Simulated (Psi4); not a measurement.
**B3LYP/pcseg-4 (density fitting with def2-universal-jkfit, sweep point 5) run of GaF (SMILES [F][Ga])**

Aim: the vertical singlet–triplet gap of GaF at B3LYP/pcseg-4 (density fitting with def2-universal-jkfit, sweep point 5), from 2 runs. The job is set up through a Python script.

The results are computed with Psi4 1.11.

**1. The structure to begin with**

GaF: 2 atoms, total charge 0, spin state singlet. SMILES: `[F][Ga]`. Geometry: relaxed at PBE0-D4/def2-TZVP.

Bond lengths: F1–Ga2 1.787 Å.

**2. The energy at B3LYP/pcseg-4 (density fitting with def2-universal-jkfit, sweep point 5)**

fga.py

```python
import psi4

psi4.set_memory(1600000000)
psi4.set_num_threads(1)
psi4.core.set_output_file('fga.out', False)

mol = psi4.geometry("""
0 1
F      0.00000000     0.00000000     0.01190527
Ga     0.00000000     0.00000000     3.38799548
units au
symmetry c1
""")

options = {'basis': 'pcseg-4', 'puream': True, 'scf_type': 'df', 'dft_radial_points': 99, 'dft_spherical_points': 590, 'df_basis_scf': 'def2-universal-jkfit'}
psi4.set_options(options)

energy_value, wavefunction = psi4.energy("b3lyp", molecule=mol, return_wfn=True)
print(f'b3lyp energy: {energy_value:.10f} Eh')
```

Run with:

```
$ python fga.py
```

fga.out:

```text
=> Loading Basis Set <=

    Name: PCSEG-4
    Role: ORBITAL
    Keyword: BASIS

         ---------------------------------------------------------
                                   SCF
                              RKS Reference
                        1 Threads,   1525 MiB Core
         ---------------------------------------------------------

  ==> Geometry <==

    Molecular point group: c1
    Full point group: C_inf_v

    Geometry (in Bohr), charge = 0, multiplicity = 1:

       Center              X                  Y                   Z               Mass
    ------------   -----------------  -----------------  -----------------  -----------------
         F            0.000000000000     0.000000000000    -2.646592690008    18.998403162730
         GA           0.000000000000     0.000000000000     0.729497519992    68.925573500000

  Running in c1 symmetry.

  Rotational constants: A = ************  B =      0.35463  C =      0.35463 [cm^-1]
  Rotational constants: A = ************  B =  10631.55238  C =  10631.55238 [MHz]
  Nuclear repulsion =   82.639971874448236

  Charge       = 0
  Multiplicity = 1
  Electrons    = 40
  Nalpha       = 20
  Nbeta        = 20

  ==> Algorithm <==

  SCF Algorithm Type is DF.
  DIIS enabled.
  MOM disabled.
  Fractional occupation disabled.
  Guess Type is SAD.
  Energy threshold   = 1.00e-06
  Density threshold  = 1.00e-06
  Integral threshold = 1.00e-12

  ==> Primary Basis <==

  Basis Set: PCSEG-4
    Blend: PCSEG-4
    Number of shells: 50
    Number of basis functions: 212
    Number of Cartesian functions: 288
    Spherical Harmonics?: true
    Max angular momentum: 5

  ==> DFT Potential <==

   => LibXC <=

    Version 7.1.2

   => Composite Functional: B3LYP <=

    B3LYP Hyb-GGA Exchange-Correlation Functional

    Deriv               =              1
    GGA                 =           TRUE
    Meta                =          FALSE

    Exchange Hybrid     =           TRUE
    MP2 Hybrid          =          FALSE

   => Exchange Functionals <=

    0.0800   Slater exchange
    0.7200         Becke 88

   => Exact (HF) Exchange <=

    0.2000               HF

   => Correlation Functionals <=

    0.1900   Vosko, Wilk & Nusair (VWN5_RPA)
    0.8100   Lee, Yang & Parr

   => LibXC Density Thresholds  <==

    XC_HYB_GGA_XC_B3LYP:  1.00E-15

   => Molecular Quadrature <=

    Radial Scheme          =       TREUTLER
    Pruning Scheme         =           NONE
    Nuclear Scheme         =       TREUTLER

    Blocking Scheme        =         OCTREE
    BS radius alpha        =              1
    Pruning alpha          =              1
    Radial Points          =             99
    Spherical Points       =            590
    Total Points           =         113753
    Total Blocks           =            951
    Max Points             =            256
    Max Functions          =            211
    Weights Tolerance      =       1.00E-15

   => Loading Basis Set <=

    Name: DEF2-UNIVERSAL-JKFIT
    Role: JKFIT
    Keyword: DF_BASIS_SCF

  ==> Integral Setup <==

  DFHelper Memory: AOs need 0.126 GiB; user supplied 0.567 GiB.
  SCF_SUBTYPE=INCORE selected. In-core MEM_DF algorithm will be used.
  Using in-core AOs.

  ==> MemDFJK: Density-Fitted J/K Matrices <==

    J tasked:                   Yes
    K tasked:                   Yes
    wK tasked:                   No
    Memory [MiB]:               580
    Algorithm:                 Core
    Schwarz Cutoff:           1E-12
    Mask sparsity (%):       0.8544
    Fitting Condition:        1E-10

   => Auxiliary Basis Set <=

  Basis Set: DEF2-UNIVERSAL-JKFIT
    Blend: DEF2-UNIVERSAL-JKFIT
    Number of shells: 85
    Number of basis functions: 343
    Number of Cartesian functions: 464
    Spherical Harmonics?: true
    Max angular momentum: 5

  Cached 100.0% of DFT collocation blocks in 0.551 [GiB].

  Minimum eigenvalue in the overlap matrix is 9.4784594940E-05.
  Reciprocal condition number of the overlap matrix is 1.7843965875E-05.
    Using symmetric orthogonalization.

  ==> Pre-Iterations <==

  SCF Guess: Superposition of Atomic Densities via on-the-fly atomic UHF (no occupation information).

   -------------------------
    Irrep   Nso     Nmo
   -------------------------
     A        212     212
   -------------------------
    Total     212     212
   -------------------------

  ==> Iterations <==

                           Total Energy        Delta E     RMS |[F,P]|

   @DF-RKS iter SAD: -2021.24869740362169   -2.02125e+03   0.00000e+00
   @DF-RKS iter   1: -2023.00988643293340   -1.76119e+00   1.55334e-02 DIIS/ADIIS
   @DF-RKS iter   2: -1971.35144108484815    5.16584e+01   4.40470e-02 DIIS/ADIIS
   @DF-RKS iter   3: -2024.77882600189355   -5.34274e+01   2.87641e-03 DIIS/ADIIS
   @DF-RKS iter   4: -2024.80190580040244   -2.30798e-02   2.89571e-03 DIIS/ADIIS
   @DF-RKS iter   5: -2024.90962037602549   -1.07715e-01   6.35751e-04 DIIS/ADIIS
   @DF-RKS iter   6: -2024.91463966650804   -5.01929e-03   5.53788e-05 DIIS
   @DF-RKS iter   7: -2024.91466936574011   -2.96992e-05   2.20932e-05 DIIS
   @DF-RKS iter   8: -2024.91467466471590   -5.29898e-06   4.22874e-06 DIIS
   @DF-RKS iter   9: -2024.91467480794495   -1.43229e-07   6.86655e-07 DIIS
  Energy and wave function converged.

  ==> Post-Iterations <==

   Electrons on quadrature grid:
      Ntotal   =   40.0000001388 ; deviation = 1.388e-07

    Orbital Energies [Eh]
    ---------------------

    Doubly Occupied:

       1A   -372.456939     2A    -45.851117     3A    -40.597997
       4A    -40.597997     5A    -40.595340     6A    -24.617971
       7A     -5.492682     8A     -3.777240     9A     -3.777240
      10A     -3.770305    11A     -1.114090    12A     -0.833181
      13A     -0.833181    14A     -0.828256    15A     -0.828256
      16A     -0.823714    17A     -0.444226    18A     -0.376487
      19A     -0.376487    20A     -0.285347

    Virtual:

      21A     -0.063831    22A     -0.063831    23A     -0.001863
      24A      0.048677    25A      0.048677    26A      0.057798
      27A      0.092129    28A      0.092129    29A      0.095870
      30A      0.108288    31A      0.108288    32A      0.128765
      33A      0.237896    34A      0.263864    35A      0.263864
      36A      0.279087    37A      0.279087    38A      0.300184
      39A      0.356557    40A      0.356557    41A      0.380173
      42A      0.380173    43A      0.454819    44A      0.515495
      45A      0.515495    46A      0.539263    47A      0.539263
      48A      0.634460    49A      0.659821    50A      0.659821
      51A      0.671315    52A      0.782379    53A      0.782379
      54A      0.791464    55A      0.873609    56A      0.873609
      57A      0.885355    58A      1.011988    59A      1.011988
      60A      1.059401    61A      1.059401    62A      1.079340
      63A      1.091618    64A      1.091618    65A      1.191320
      66A      1.191320    67A      1.237681    68A      1.500406
      69A      1.500406    70A      1.510858    71A      1.510858
      72A      1.567398    73A      1.567398    74A      1.594211
      75A      1.633511    76A      1.633511    77A      1.644986
      78A      1.644986    79A      1.694237    80A      1.694237
      81A      1.726408    82A      1.897430    83A      1.897430
      84A      2.020708    85A      2.056854    86A      2.056855
      87A      2.191613    88A      2.191613    89A      2.342534
      90A      2.346926    91A      2.346926    92A      2.525142
      93A      2.555874    94A      2.555875    95A      2.725740
      96A      2.725740    97A      2.873401    98A      2.873401
      99A      2.880985   100A      2.880985   101A      2.910375
     102A      2.910375   103A      2.934334   104A      2.934334
     105A      2.972617   106A      3.001806   107A      3.001806
     108A      3.160638   109A      3.160638   110A      3.351304
     111A      3.369794   112A      3.418656   113A      3.418656
     114A      3.458637   115A      3.620734   116A      3.620734
     117A      4.090165   118A      4.798171   119A      4.798171
     120A      4.819829   121A      4.819829   122A      4.840111
     123A      4.840112   124A      4.905289   125A      5.111892
     126A      5.111892   127A      5.162060   128A      5.162075
     129A      5.666002   130A      5.741170   131A      5.741170
     132A      6.054861   133A      6.054861   134A      6.065350
     135A      6.065350   136A      6.110705   137A      6.133093
     138A      6.133093   139A      6.163684   140A      6.163684
     141A      6.177619   142A      6.177619   143A      6.304921
     144A      6.304924   145A      6.556082   146A      6.556082
     147A      6.852271   148A      7.247017   149A      7.247023
     150A      7.324826   151A      7.324826   152A      7.681676
     153A      7.681686   154A      7.687674   155A      7.898093
     156A      8.005920   157A      8.005920   158A      8.134310
     159A      8.549566   160A      8.549566   161A     10.352483
     162A     12.187098   163A     12.187206   164A     12.458226
     165A     12.458226   166A     12.822554   167A     12.856394
     168A     12.856435   169A     12.865294   170A     12.865294
     171A     12.867748   172A     12.867748   173A     12.890127
     174A     12.890132   175A     12.942630   176A     12.942630
     177A     13.013854   178A     14.785705   179A     14.785705
     180A     14.815211   181A     14.815211   182A     15.084226
     183A     15.084226   184A     15.097807   185A     15.097807
     186A     15.173582   187A     15.247741   188A     15.247770
     189A     15.441316   190A     15.441316   191A     15.822577
     192A     20.333422   193A     20.333848   194A     20.368920
     195A     20.368920   196A     20.539987   197A     20.540000
     198A     20.740651   199A     20.765150   200A     20.765150
     201A     30.419681   202A     30.419723   203A     30.661220
     204A     30.661220   205A     30.851664   206A     51.700630
     207A     61.072387   208A     91.611240   209A     91.611282
     210A     91.776036   211A     91.776036   212A     91.926581

    Final Occupation by Irrep:
              A
    DOCC [    20 ]
    NA   [    20 ]
    NB   [    20 ]

  @DF-RKS Final Energy: -2024.91467480794495

   => Energetics <=

    Nuclear Repulsion Energy =             82.6399718744482357
    One-Electron Energy =               -2989.9816028309796820
    Two-Electron Energy =                 951.3575490681794236
    DFT Exchange-Correlation Energy =     -68.9305929195930531
    Empirical Dispersion Energy =           0.0000000000000000
    VV10 Nonlocal Energy =                  0.0000000000000000
    Total Energy =                      -2024.9146748079449480

Computation Completed

Properties will be evaluated at   0.000000,   0.000000,   0.000000 [a0]

Properties computed using the SCF density matrix

 Multipole Moments:

 ------------------------------------------------------------------------------------
     Multipole            Electronic (a.u.)      Nuclear  (a.u.)        Total (a.u.)
 ------------------------------------------------------------------------------------

 L = 1.  Multiply by 2.5417464519 to convert [e a0] to [Debye]
 Dipole X            :          0.0000000            0.0000000            0.0000000
 Dipole Y            :         -0.0000000            0.0000000           -0.0000000
 Dipole Z            :          2.1419343           -1.2049111            0.9370232
 Magnitude           :                                                    0.9370232

 ------------------------------------------------------------------------------------

	total time  =         15 seconds =       0.25 minutes
```

Standard output:

```text
b3lyp energy: -2024.9146748079 Eh
```

Run time: 17 s. Hardware: 1 thread of Intel Xeon at 2.70GHz, shared host; peak memory 1.1 GiB.

[end of part 1 of 2]
